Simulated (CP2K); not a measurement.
# A workflow on C7H9N (3,5-Dimethylpyridine), part 2 of 2

CP2K 2026.2.

**5. A band of images between two shapes at DFTB3-DIAG-D3(BJ) (band type IT-NEB, end cart set, images 5, spring 0.02 Eh/bohr^2) (run 4)**

Contents of start.xyz:

```xyz
17

C      9.406583     5.684811     7.538612
C      8.941841     7.098118     7.417014
C      9.857407     8.143134     7.205480
N      9.485329     9.424478     7.114565
C      8.188592     9.731375     7.227453
C      7.192754     8.762039     7.437130
C      5.754099     9.149135     7.530253
C      7.586457     7.423426     7.532991
H      8.654611     4.985241     7.158193
H     10.341765     5.528203     6.990826
H      9.591699     5.428687     8.591026
H     10.936539     7.912237     7.106966
H      7.903842    10.799373     7.151150
H      5.279850     9.112599     6.539702
H      5.200823     8.466938     8.184441
H      5.643593    10.169612     7.911912
H      6.838455     6.635240     7.697895
```

Contents of image2.xyz:

```xyz
17

C      9.404277     5.682765     7.507860
C      8.943000     7.097277     7.410864
C      9.861297     8.145912     7.236184
N      9.491890     9.428982     7.168231
C      8.199601     9.737947     7.268125
C      7.248836     8.747863     7.439854
C      5.866254     9.115358     7.517887
C      7.589646     7.416024     7.514652
H      8.657389     4.992599     7.101400
H     10.347093     5.537072     6.970707
H      9.573853     5.403136     8.556786
H     10.940937     7.916132     7.148540
H      7.915006    10.806248     7.211932
H      5.135354     8.780871     6.756798
H      5.239429     8.842230     8.384871
H      5.554403    10.174758     7.489252
H      6.835973     6.629475     7.651661
```

Contents of image3.xyz:

```xyz
17

C      9.402363     5.681246     7.484226
C      8.943193     7.097263     7.406131
C      9.863620     8.148097     7.259923
N      9.495678     9.432259     7.209801
C      8.203341     9.740974     7.300693
C      7.255719     8.746689     7.444263
C      5.879308     9.108130     7.516967
C      7.590108     7.414390     7.500265
H      8.659759     4.998602     7.057751
H     10.350982     5.544021     6.955328
H      9.559978     5.383620     8.530027
H     10.943993     7.919123     7.180617
H      7.918895    10.810203     7.260612
H      5.050481     8.431692     7.191509
H      5.377693     9.391434     8.471403
H      5.473173     9.982244     6.949987
H      6.835951     6.624661     7.616100
```

Contents of image4.xyz:

```xyz
17

C      9.400717     5.680132     7.465968
C      8.942844     7.097497     7.402461
C      9.865126     8.149773     7.278307
N      9.497885     9.434744     7.241997
C      8.203867     9.742796     7.325741
C      7.251359     8.748397     7.448069
C      5.869859     9.111489     7.518182
C      7.588494     7.414571     7.488638
H      8.661571     5.003571     7.024083
H     10.353806     5.549467     6.943519
H      9.549140     5.368657     8.509067
H     10.946143     7.921426     7.205442
H      7.918908    10.812001     7.297234
H      5.064143     8.365047     7.665392
H      5.486520     9.822108     8.275400
H      5.370733     9.608992     6.659199
H      6.833121     6.623983     7.586905
```

Contents of end.xyz:

```xyz
17

C      9.397569     5.678244     7.433799
C      8.941173     7.098754     7.396088
C      9.866897     8.152746     7.310853
N      9.500444     9.438708     7.298942
C      8.200066     9.742364     7.370101
C      7.194605     8.764132     7.456805
C      5.752755     9.145234     7.517500
C      7.582069     7.420395     7.469044
H      8.664955     5.012800     6.964861
H     10.358525     5.559224     6.922797
H      9.529845     5.342479     8.471573
H     10.949519     7.925462     7.249355
H      7.921679    10.814759     7.361887
H      5.175028     8.413721     8.092776
H      5.623822    10.132720     7.972549
H      5.319318     9.186872     6.508974
H      6.825968     6.626034     7.537700
```

Contents of job.inp:

```
&force_eval
  method QS
  &dft
    charge 0
    multiplicity 1
    &qs
      method DFTB
      eps_default 1.0E-10
      &dftb
        self_consistent T
        diagonal_dftb3 T
        hb_sr_gamma T
        dispersion T
        &parameter
          param_file_path DFTB/scc
          param_file_name scc_parameter
          uff_force_field uff_table
          dispersion_type D3(BJ)
          dispersion_parameter_file dftd3.dat
          d3bj_scaling 1.0 0.5719 0.5883 3.6017
        &end parameter
      &end dftb
    &end qs
    # isolated system
    &poisson
      periodic NONE
      poisson_solver ANALYTIC
    &end poisson
    &scf
      scf_guess ATOMIC
      eps_scf 1.0E-07
      max_scf 100
      added_mos 2
      &diagonalization
        algorithm STANDARD
      &end diagonalization
      &mixing
        method BROYDEN_MIXING
        alpha 0.4
        nbuffer 8
      &end mixing
      &smear ON
        method FERMI_DIRAC
        electronic_temperature [K] 300
      &end smear
    &end scf
    # extra output
    &print
      &mulliken OFF
      &end mulliken
      &hirshfeld OFF
      &end hirshfeld
    &end print
  &end dft
  # structure
  &subsys
    # box in angstrom
    &cell
      abc [angstrom] 16 15.8 15.1
      periodic NONE
    &end cell
    &topology
      coord_file_name start.xyz
      coord_file_format XYZ
    &end topology
    &kind C
      dftb3_param -0.1492
    &end kind
    &kind N
      dftb3_param -0.1535
    &end kind
    &kind H
      dftb3_param -0.1857
    &end kind
  &end subsys
&end force_eval

# ionic moves
&motion
  &band
    band_type IT-NEB
    number_of_replica 5
    k_spring 0.02
    rotate_frames T
    align_frames T
    &convergence_control
      max_force 0.001
      rms_force 0.0007
      max_dr 0.005
      rms_dr 0.003
    &end convergence_control
    &optimize_band
      opt_type DIIS
      &diis
        max_steps 100
        n_diis 3
        no_ls T
        stepsize 0.5
        max_stepsize 1.0
        max_sd_steps 5
      &end diis
    &end optimize_band
    &replica
      coord_file_name start.xyz
    &end replica
    &replica
      coord_file_name image2.xyz
    &end replica
    &replica
      coord_file_name image3.xyz
    &end replica
    &replica
      coord_file_name image4.xyz
    &end replica
    &replica
      coord_file_name end.xyz
    &end replica
    &program_run_info
      initial_configuration_info T
    &end program_run_info
    &convergence_info ON
    &end convergence_info
  &end band
  &print
    &restart OFF
    &end restart
    &restart_history OFF
    &end restart_history
  &end print
&end motion

&global
  project job
  run_type BAND
  print_level LOW
&end global
```

On the command line:

```sh
$ OMP_NUM_THREADS=1 cp2k.psmp -i job.inp -o job.out
```

The program printed:

```text
CP2K| version string:                                       CP2K version 2026.2
 CP2K| Input file name                                                   job.inp

[... 11 lines left out ...]
 GLOBAL| CPU model name           Intel(R) Xeon(R) Platinum 8259CL CPU @ 2.50GHz
[... 4 lines left out ...]
 *** WARNING in qs_kind_types.F:2297 :: Information provided in the input ***
[... 2 lines left out ...]
 *** WARNING in qs_kind_types.F:2297 :: Information provided in the input ***
[... 2 lines left out ...]
 *** WARNING in qs_kind_types.F:2297 :: Information provided in the input ***
[... 118 lines left out ...]
 NEB|***************************************************************************
 NEB| Geometry for Replica Nr. 4 in Angstrom
 NEB|          C         9.400717000    5.680132000    7.465968000
 NEB|          C         8.942844000    7.097497000    7.402461000
 NEB|          C         9.865126000    8.149773000    7.278307000
[... 13 lines of this table left out ...]
 NEB|          H         6.833121000    6.623983000    7.586905000
 NEB|***************************************************************************

 NEB|***************************************************************************
 NEB| Geometry for Replica Nr. 5 in Angstrom
 NEB|          C         9.397569000    5.678244000    7.433799000
 NEB|          C         8.941173000    7.098754000    7.396088000
 NEB|          C         9.866897000    8.152746000    7.310853000
[... 13 lines of this table left out ...]
 NEB|          H         6.825968000    6.626034000    7.537700000
 NEB|***************************************************************************
```

It took 1.6 s on 1 thread of Intel Xeon Platinum 8259CL at 2.50GHz (Skylake/Cascade Lake), shared host; peak memory 0.21 GiB.

The iterations ended before the threshold was met.

**6. Summary of results**

What follows sums up all 2 parts.

| quantity | value |
| --- | --- |
| run 1, DFTB3-DIAG-D3(BJ): total energy at the end | -17.82012 Eh |
| run 1, DFTB3-DIAG-D3(BJ): dipole moment (from atomic charges alone) | 1.57 D |
| run 1, DFTB3-DIAG-D3(BJ): dispersion energy | -45.51 kJ/mol |
| run 3, DFTB3-DIAG-D3(BJ): total energy at the end | -17.82012 Eh |
| run 2, DFTB3-DIAG-D3(BJ) | no result (not converged) |
| run 4, DFTB3-DIAG-D3(BJ) | no result (not converged) |

In words: The dipole (run 1, DFTB3-DIAG-D3(BJ)) comes from point charges on the atoms alone, without atomic dipoles, so it is partial. The optimisation (run 1, DFTB3-DIAG-D3(BJ)) took 10 steps and changed the energy by -0.094 eV. The dipole (run 3, DFTB3-DIAG-D3(BJ)) comes from point charges on the atoms alone, without atomic dipoles, so it is partial. The optimisation (run 3, DFTB3-DIAG-D3(BJ)) took 9 steps and changed the energy by -0.096 eV. 2 of the 4 runs did not end normally.
